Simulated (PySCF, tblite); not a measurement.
**C₅H₁₂ClFGaN: geometry, infrared bands and NMR shifts**

What infrared bands and NMR shifts should C₅H₁₂ClFGaN (`C[N+]1(C)C[C@@H](F)[CH2][Ga@@H-]1[Cl]`) show?

Programs: tblite 0.8.0 and PySCF 2.14.0, with density-fitted response routines of our own. Each step states its level of theory. These are calculated values for one molecule in the gas phase, unless marked as measured. Atoms are numbered from 0 throughout.

## Step 1: The molecule as given

21 atoms, charge 0, multiplicity 1; geometry from: force field or distance geometry start.

Bonds of the start (Å): C0–N1 1.43, N1–C2 1.43, N1–C3 1.43, C3–C4 1.45, C4–F5 1.39, C4–C6 1.50, C6–Ga7 2.01, Ga7–Cl8 2.16, Ga7–N1 1.93, C0–H9 1.12, C0–H10 1.11, C0–H11 1.10, C2–H12 1.13, C2–H13 1.12, C2–H14 1.11, C3–H15 1.14, C3–H16 1.12, C4–H17 1.12, C6–H18 1.10, C6–H19 1.11, Ga7–H20 1.57.

## Step 2: Optimising the geometry with GFN2-xTB

Job settings and geometry (Å):

```
{"job": {"kind": "relax", "xc": "GFN2-xTB", "basis": "xTB"}, "charge": 0, "multiplicity": 1}
C     -1.198500    -1.094700    -0.477200
N     -0.729600     0.085100     0.184100
C     -1.749300     0.943700     0.692600
C      0.264800    -0.242100     1.153800
C      1.517700    -0.742700     0.622600
F      1.561800    -2.132400     0.658500
C      1.892300    -0.172500    -0.717400
Ga     0.409600     1.167500    -0.928300
Cl     0.959400     2.978200     0.118400
H     -2.232100    -1.308800    -0.100700
H     -0.530200    -1.954100    -0.260900
H     -1.223000    -0.916900    -1.563900
H     -2.626000     0.355200     1.085500
H     -2.132600     1.534800    -0.178100
H     -1.409800     1.601300     1.525500
H     -0.176900    -1.022000     1.853200
H      0.441400     0.641500     1.824100
H      2.335500    -0.422000     1.311800
H      2.877300     0.310700    -0.715800
H      1.854700    -0.926600    -1.533300
H     -0.115500     1.333600    -2.400100
```

Run with:

```sh
> OMP_NUM_THREADS=1 python probes_run.py task.json out
```

One launch serves the whole session: the jobs run in the order shown.

Log:

```text
step      E/eV     max force
  0    -823.78511    4.201
  1    -824.20832    1.957
  2    -824.34253    1.338
  3    -824.47487    0.534
  4    -824.53119    0.498
  5    -824.56917    0.428
  6    -824.59440    0.357
  7    -824.61601    0.280
  8    -824.63177    0.273
  9    -824.64312    0.306
 10    -824.65314    0.270
 11    -824.66310    0.235
 12    -824.67164    0.196
 13    -824.67928    0.223
 14    -824.68690    0.259
 15    -824.69395    0.226
 16    -824.69974    0.182
 17    -824.70438    0.195
 18    -824.70886    0.236
 19    -824.71468    0.275
 20    -824.72221    0.287
 21    -824.72964    0.259
 22    -824.73545    0.207
 23    -824.73988    0.147
 24    -824.74332    0.129
 25    -824.74710    0.147
 26    -824.75169    0.195
 27    -824.75661    0.236
 28    -824.76111    0.213
 29    -824.76510    0.136
 30    -824.76898    0.199
 31    -824.77270    0.224
 32    -824.77618    0.183
 33    -824.77930    0.121
 34    -824.78202    0.118
 35    -824.78430    0.124
 36    -824.78577    0.139
 37    -824.78769    0.129
 38    -824.78943    0.116
 39    -824.79185    0.105
 40    -824.79384    0.136
 41    -824.79675    0.129
 42    -824.79973    0.107
 43    -824.80264    0.107
 44    -824.80483    0.099
 45    -824.80670    0.093
 46    -824.80843    0.081
 47    -824.80958    0.086
 48    -824.81048    0.063
 49    -824.81110    0.059
 50    -824.81206    0.057
 51    -824.81273    0.062
 52    -824.81355    0.058
 53    -824.81415    0.056
 54    -824.81493    0.058
 55    -824.81593    0.062
 56    -824.81709    0.069
 57    -824.81802    0.060
 58    -824.81868    0.062
 59    -824.81933    0.063
 60    -824.82009    0.073
 61    -824.82083    0.064
 62    -824.82144    0.065
 63    -824.82201    0.055
 64    -824.82272    0.065
 65    -824.82336    0.072
 66    -824.82414    0.063
 67    -824.82479    0.066
 68    -824.82551    0.061
 69    -824.82644    0.099
 70    -824.82760    0.099
 71    -824.82879    0.097
 72    -824.82991    0.109
 73    -824.83109    0.097
 74    -824.83250    0.135
 75    -824.83296    0.151
 76    -824.83471    0.070
 77    -824.83529    0.047
 78    -824.83593    0.045
 79    -824.83614    0.047
 80    -824.83660    0.030
 81    -824.83683    0.035
 82    -824.83713    0.043
 83    -824.83745    0.044
 84    -824.83790    0.049
 85    -824.83847    0.063
 86    -824.83917    0.079
 87    -824.83989    0.075
 88    -824.84055    0.056
 89    -824.84116    0.054
 90    -824.84179    0.074
 91    -824.84238    0.095
 92    -824.84311    0.085
 93    -824.84388    0.053
 94    -824.84467    0.064
 95    -824.84540    0.069
 96    -824.84647    0.072
 97    -824.84740    0.058
 98    -824.84823    0.060
 99    -824.84883    0.055
100    -824.84938    0.061
101    -824.84985    0.042
102    -824.85036    0.049
103    -824.85069    0.055
104    -824.85134    0.052
105    -824.85179    0.045
106    -824.85216    0.045
107    -824.85249    0.050
108    -824.85301    0.055
109    -824.85376    0.048
110    -824.85454    0.046
111    -824.85513    0.042
112    -824.85556    0.039
113    -824.85600    0.049
114    -824.85659    0.059
115    -824.85720    0.056
116    -824.85800    0.057
117    -824.85883    0.052
118    -824.85979    0.053
119    -824.86064    0.061
120    -824.86225    0.082
121    -824.86370    0.088
122    -824.86514    0.092
123    -824.86632    0.088
124    -824.86454    0.324
125    -824.86856    0.082
126    -824.86968    0.072
127    -824.87351    0.115
128    -824.87497    0.119
129    -824.87767    0.083
130    -824.87928    0.138
131    -824.88190    0.135
132    -824.88377    0.279
133    -824.88771    0.197
134    -824.89200    0.161
135    -824.89515    0.220
136    -824.90065    0.184
137    -824.91210    0.195
138    -824.92338    0.283
139    -824.92814    0.257
140    -824.91353    0.613
141    -824.93729    0.299
142    -824.93891    0.216
143    -824.94447    0.131
144    -824.94707    0.158
145    -824.95076    0.110
146    -824.95585    0.132
147    -824.95765    0.111
148    -824.96058    0.126
149    -824.96205    0.087
150    -824.96322    0.126
151    -824.96462    0.123
152    -824.96636    0.112
153    -824.96798    0.083
154    -824.96912    0.063
155    -824.97010    0.072
156    -824.97081    0.065
157    -824.97146    0.049
158    -824.97204    0.044
159    -824.97259    0.050
160    -824.97320    0.064
161    -824.97389    0.067
162    -824.97453    0.047
163    -824.97495    0.039
164    -824.97521    0.036
165    -824.97545    0.034
166    -824.97573    0.032
167    -824.97603    0.040
168    -824.97631    0.033
169    -824.97658    0.039
170    -824.97690    0.039
171    -824.97729    0.040
172    -824.97772    0.043
173    -824.97811    0.034
174    -824.97845    0.037
175    -824.97880    0.043
176    -824.97914    0.043
177    -824.97939    0.032
178    -824.97952    0.020
179    -824.97959    0.020
180    -824.97966    0.021
181    -824.97972    0.019
182    -824.97977    0.015
183    -824.97980    0.011
184    -824.97982    0.008
```

Along the way: (not every step is listed)

```csv
step,energy from step 0 (eV),largest force (eV/Å)
0,0.0000,4.2010
1,-0.4232,1.9575
2,-0.5574,1.3380
3,-0.6898,0.5340
4,-0.7461,0.4981
5,-0.7841,0.4279
6,-0.8093,0.3566
7,-0.8309,0.2801
8,-0.8467,0.2729
25,-0.9620,0.1469
42,-1.0146,0.1067
59,-1.0342,0.0627
76,-1.0496,0.0698
93,-1.0588,0.0527
110,-1.0694,0.0461
127,-1.0884,0.1155
144,-1.1620,0.1577
161,-1.1888,0.0669
178,-1.1944,0.0196
179,-1.1945,0.0204
180,-1.1945,0.0210
181,-1.1946,0.0193
182,-1.1947,0.0152
183,-1.1947,0.0114
184,-1.1947,0.0081
```

Distances of close pairs at the start and the end, largest changes first:

```csv
bond,before (Å),after (Å),change (Å)
N1–Ga7,1.925,2.237,+0.312
C3–C4,1.450,1.528,+0.078
Ga7–Cl8,2.163,2.105,-0.057
N1–C3,1.427,1.468,+0.041
C3–H15,1.137,1.096,-0.041
C6–Ga7,2.010,2.047,+0.038
N1–C2,1.427,1.459,+0.033
C3–H16,1.123,1.092,-0.031
```

The final coordinates are the input of the step that follows.

## Step 3: Harmonic vibrations with GFN2-xTB

Job settings and geometry (Å):

```
{"job": {"kind": "ir", "xc": "GFN2-xTB", "basis": "xTB"}, "charge": 0, "multiplicity": 1}
C     -1.614643    -0.872150    -0.430129
N     -0.683842     0.050186     0.212169
C     -1.429713     1.101160     0.896790
C      0.213044    -0.646667     1.142491
C      1.558565    -0.903701     0.465470
F      1.302100    -1.708076    -0.651105
C      2.163470     0.379705    -0.070644
Ga     0.665464     0.836241    -1.389515
Cl     0.047107     2.835596    -1.617994
H     -2.328168    -1.288829     0.289800
H     -1.060646    -1.680553    -0.904891
H     -2.160726    -0.332676    -1.207513
H     -2.035303     0.694477     1.714577
H     -2.081650     1.601191     0.180390
H     -0.734088     1.843474     1.290628
H     -0.229191    -1.593055     1.474257
H      0.400059    -0.021569     2.018095
H      2.215999    -1.492310     1.119782
H      2.317365     1.090140     0.747678
H      3.144187     0.154793    -0.495893
H      0.321688    -0.030434    -2.630211
```

Log:

```text
mode    cm-1     km/mol
  1      60.7      1.24
  2      81.2      4.03
  3     114.0      4.44
  4     131.6      9.45
  5     158.2      2.15
  6     172.3     18.95
  7     226.9      2.58
  8     247.9      0.19
  9     270.1      0.85
 10     309.6      1.90
 11     351.3     51.46
 12     371.9     14.58
 13     418.2     23.96
 14     428.2     16.91
 15     460.0     16.17
 16     465.9     63.95
 17     530.4     22.39
 18     601.0    162.83
 19     667.3    160.27
 20     696.0      9.12
 21     845.4     33.01
 22     902.6     25.02
 23     919.4     44.63
 24     967.6     38.96
 25    1030.7     18.58
 26    1033.1      8.48
 27    1056.2      4.20
 28    1081.9      6.21
 29    1116.5      4.72
 30    1141.9     23.59
 31    1173.1      9.93
 32    1187.3      6.74
 33    1246.0      4.06
 34    1262.6      6.32
 35    1278.6     11.81
 36    1286.9     16.67
 37    1327.2      1.76
 38    1409.7      2.78
 39    1423.4      3.09
 40    1444.4      3.04
 41    1452.5      4.66
 42    1466.8      2.62
 43    1471.7      3.59
 44    1476.2      9.30
 45    1486.4     22.85
 46    1681.2    351.39
 47    2883.3     77.28
 48    2926.2     15.60
 49    2928.3     38.49
 50    2929.3     18.90
 51    2933.6    108.92
 52    2961.4     29.57
 53    2977.6     14.35
 54    2979.9     19.44
 55    2997.1     21.50
 56    3010.3     18.18
 57    3025.6      4.88
```

The strongest bands and the atoms that carry them (share of the mass-weighted mode):

```csv
cm⁻¹,km/mol,atoms
351,51.5,"Cl8 52 %, Ga7 22 %"
466,64.0,"H20 30 %, N1 14 %"
601,162.8,"H20 72 %, H18 11 %"
667,160.3,"H20 28 %, C6 21 %, H18 20 %, H19 18 %"
919,44.6,"C3 18 %, C4 18 %, C0 11 %"
1681,351.4,H20 98 %
2883,77.3,H17 93 %
2934,108.9,"H12 62 %, H9 23 %"
```

## Step 4: Nuclear shieldings: PBE0/pcSseg-1

Same as in step 3 but for these lines:

```diff
@@ -1,2 +1,2 @@
-{"job": {"kind": "ir", "xc": "GFN2-xTB", "basis": "xTB"}, "charge": 0, "multiplicity": 1}
+{"job": {"kind": "nmr", "xc": "PBE0", "basis": "pcSseg-1"}, "charge": 0, "multiplicity": 1}
 C     -1.614643    -0.872150    -0.430129
```

With the program's defaults for keys left out, this is: GIAO PBE0/pcSseg-1 NMR shielding, non-relativistic, gas phase.

Log:

```text
coarse grid: 79720 points
cycle   1  E = -2736.2774467830  dE =  3.923e-01  |g| = 1.094e+00  |ddm| = 4.081e+00
cycle   2  E = -2736.2031655820  dE =  7.428e-02  |g| = 1.325e+00  |ddm| = 1.463e+00
cycle   3  E = -2736.4056153126  dE = -2.024e-01  |g| = 1.148e-01  |ddm| = 8.906e-01
cycle   4  E = -2736.4072631448  dE = -1.648e-03  |g| = 5.801e-02  |ddm| = 1.240e-01
cycle   5  E = -2736.4078270387  dE = -5.639e-04  |g| = 1.068e-02  |ddm| = 4.602e-02
cycle   6  E = -2736.4078484319  dE = -2.139e-05  |g| = 2.613e-03  |ddm| = 1.164e-02
cycle   7  E = -2736.4078496200  dE = -1.188e-06  |g| = 6.722e-04  |ddm| = 2.240e-03
final grid: 168136 points
cycle   8  E = -2736.4078667122  dE = -1.281e-07  |g| = 8.571e-04  |ddm| = 2.790e-03
cycle   9  E = -2736.4078665766  dE =  1.356e-07  |g| = 1.210e-03  |ddm| = 1.346e-03
cycle  10  E = -2736.4078668549  dE = -2.783e-07  |g| = 1.035e-04  |ddm| = 8.202e-04
cycle  11  E = -2736.4078668572  dE = -2.346e-09  |g| = 1.158e-05  |ddm| = 9.418e-05
cycle  12  E = -2736.4078668572  dE = -2.910e-11  |g| = 5.282e-06  |ddm| = 1.592e-05
converged SCF energy = -2736.4078668572

GIAO shielding tensors (ppm)
atom      isotropic    diamagn.    paramagn.     s11        s22        s33       span
  0 C      134.827     247.818    -112.991    108.938    115.868    179.675     70.737
  1 N      223.742     321.745     -98.003    206.179    219.672    245.374     39.195
  2 C      135.049     247.314    -112.265    108.285    120.838    176.024     67.740
  3 C      119.698     249.354    -129.656    101.356    107.678    150.061     48.705
  4 C       86.856     247.203    -160.347     57.850     72.023    130.695     72.845
  5 F      352.610     479.388    -126.779    320.519    335.217    402.093     81.574
  6 C      162.020     255.212     -93.192    139.874    166.665    179.519     39.646
  7 Ga    1386.361    2637.339   -1250.979   1289.026   1390.163   1479.894    190.868
  8 Cl     982.465    1149.819    -167.354    876.479    991.182   1079.735    203.256
  9 H       29.533      30.288      -0.755     25.651     26.403     36.546     10.895
 10 H       28.466      30.859      -2.392     23.274     27.675     34.450     11.176
 11 H       29.031      30.391      -1.360     23.815     27.446     35.832     12.017
 12 H       29.313      30.055      -0.742     25.205     26.823     35.909     10.703
 13 H       28.875      30.325      -1.450     23.507     28.276     34.841     11.334
 14 H       29.010      30.983      -1.973     24.186     27.760     35.084     10.898
 15 H       28.795      31.921      -3.127     24.452     27.524     34.408      9.956
 16 H       29.553      32.903      -3.350     25.474     28.283     34.901      9.427
 17 H       26.212      30.098      -3.886     23.073     24.345     31.218      8.145
 18 H       31.156      31.932      -0.776     27.389     27.835     38.244     10.855
 19 H       30.008      30.387      -0.380     25.864     27.083     37.076     11.211
 20 H       26.472      29.092      -2.620     19.531     22.426     37.459     17.928
```

Run time: 53 s. Hardware: 1 thread of Arm Neoverse V2, shared host; peak memory 1.2 GiB.

The references, computed at this level on geometries of the same kind, shield at (ppm): ¹H TMS 31.72, ¹³C TMS 186.9, ¹⁹F CFCl3 170.9, ¹⁵N NH3 267.7, ³⁵Cl HCl 950. Their shielding less the atom's gives the shift. The references are single molecules in the gas phase, so shifts against H2O, NH3, PH3, H3PO4 or CFCl3 are not on the usual liquid scales and can be off by tens of ppm. Atoms listed in one row are averaged.

```csv
atoms,environment,σ (ppm),δ (ppm)
C4,sp3 CH bonded to F,86.9,100.1
C3,sp3 CH2 bonded to N,119.7,67.2
C0,methyl carbon bonded to N,134.8,52.1
C2,methyl carbon bonded to N,135.0,51.9
C6,sp3 CH2 bonded to Ga,162.0,24.9
H17,hydrogen on an sp3 CH bonded to F,26.21,5.50
H20,"hydrogen on a Ga bonded to C, Cl, N, in a 5-membered ring",26.47,5.24
H15,hydrogen on an sp3 CH2 bonded to N,28.79,2.92
"H9, H10, H11",hydrogen on a methyl carbon bonded to N,29.01,2.71
"H12, H13, H14",hydrogen on a methyl carbon bonded to N,29.07,2.65
H16,hydrogen on an sp3 CH2 bonded to N,29.55,2.16
H19,hydrogen on an sp3 CH2 bonded to Ga,30.01,1.71
H18,hydrogen on an sp3 CH2 bonded to Ga,31.16,0.56
N1,donor nitrogen of a Lewis adduct,223.7,44.0
F5,fluorine on an sp3 carbon,352.6,-181.7
Ga7,"Ga bonded to C, Cl, N, H, in a 5-membered ring",1386,–
Cl8,chlorine bonded to Ga,982,-33
```

Charges from the same density, by scheme (e):

```csv
atoms,Mulliken,IAO,Hirshfeld,ESP fit
C0,-0.10,-0.31,-0.06,-0.39
N1,-0.78,-0.17,-0.03,0.20
C2,-0.09,-0.30,-0.06,-0.42
C3,0.03,-0.17,-0.03,-0.40
C4,0.10,0.18,0.05,0.39
F5,-0.34,-0.33,-0.09,-0.28
C6,-0.55,-0.57,-0.21,-0.51
Ga7,0.84,0.56,0.33,0.55
Cl8,-0.45,-0.37,-0.25,-0.38
```

Mayer bond orders: C0–N1 0.92, N1–C2 0.93, N1–C3 0.88, C3–C4 1.00, C4–F5 0.82, C4–C6 1.02, C6–Ga7 0.74, Ga7–Cl8 0.85, Ga7–N1 0.24.

Ring of atoms N1, C3, C4, C6, Ga7: NICS(0) -4.1, NICS(1) -4.8, NICS(1)zz -4.8 ppm (means of both faces; NICS(1) differs between them: -6.6 and -3.1).

The two faces differ (NICS(1)zz 0.2 and -9.8 ppm).

## Step 5: What came out

| quantity | value |
| --- | --- |
| strongest single infrared mode (GFN2-xTB) | 1681 cm⁻¹, 351 km/mol |
| zero-point energy (GFN2-xTB) | 102.2 kcal/mol |
| ¹³C shifts against TMS (PBE0/pcSseg-1) | 100.1, 67.2, 52.1, 51.9, 24.9 ppm |
| ¹H shifts against TMS (PBE0/pcSseg-1, means over atoms taken as alike) | 5.50, 5.24, 2.92, 2.71, 2.65, 2.16, 1.71, 0.56 ppm |
| ¹⁵N shifts against NH3 (PBE0/pcSseg-1) | 44.0 ppm |
| ¹⁹F shifts against CFCl3 (PBE0/pcSseg-1) | -181.7 ppm |
| ³⁵Cl shifts against HCl (PBE0/pcSseg-1) | -33 ppm |
| shieldings of Ga (PBE0/pcSseg-1) | Ga7 1386.4 ppm |

What this shows: Over 184 steps the energy fell by 1.195 eV; of the close pairs, N1–Ga7 changed most, 1.925 to 2.237 Å. All 57 modes are real, so the xTB geometry is a minimum. The strongest single mode, at 1681 cm⁻¹, moves mainly H20. GFN2-xTB is a fitted tight-binding method: band positions and strengths are rough. Its intensities can rank the bands wrongly. The most deshielded carbon is C4 (sp3 CH bonded to F), at 100.1 ppm: pulled downfield by the heteroatom. The most deshielded hydrogen is H17 (hydrogen on an sp3 CH bonded to F), at 5.50 ppm: its carbon carries F, which withdraws density. At PBE0/pcSseg-1: Shielding is most anisotropic at Cl8 (span 203 ppm, paramagnetic term -167 ppm). Spin-orbit coupling is left out, which matters for shieldings and couplings at and beside the heavy atoms.
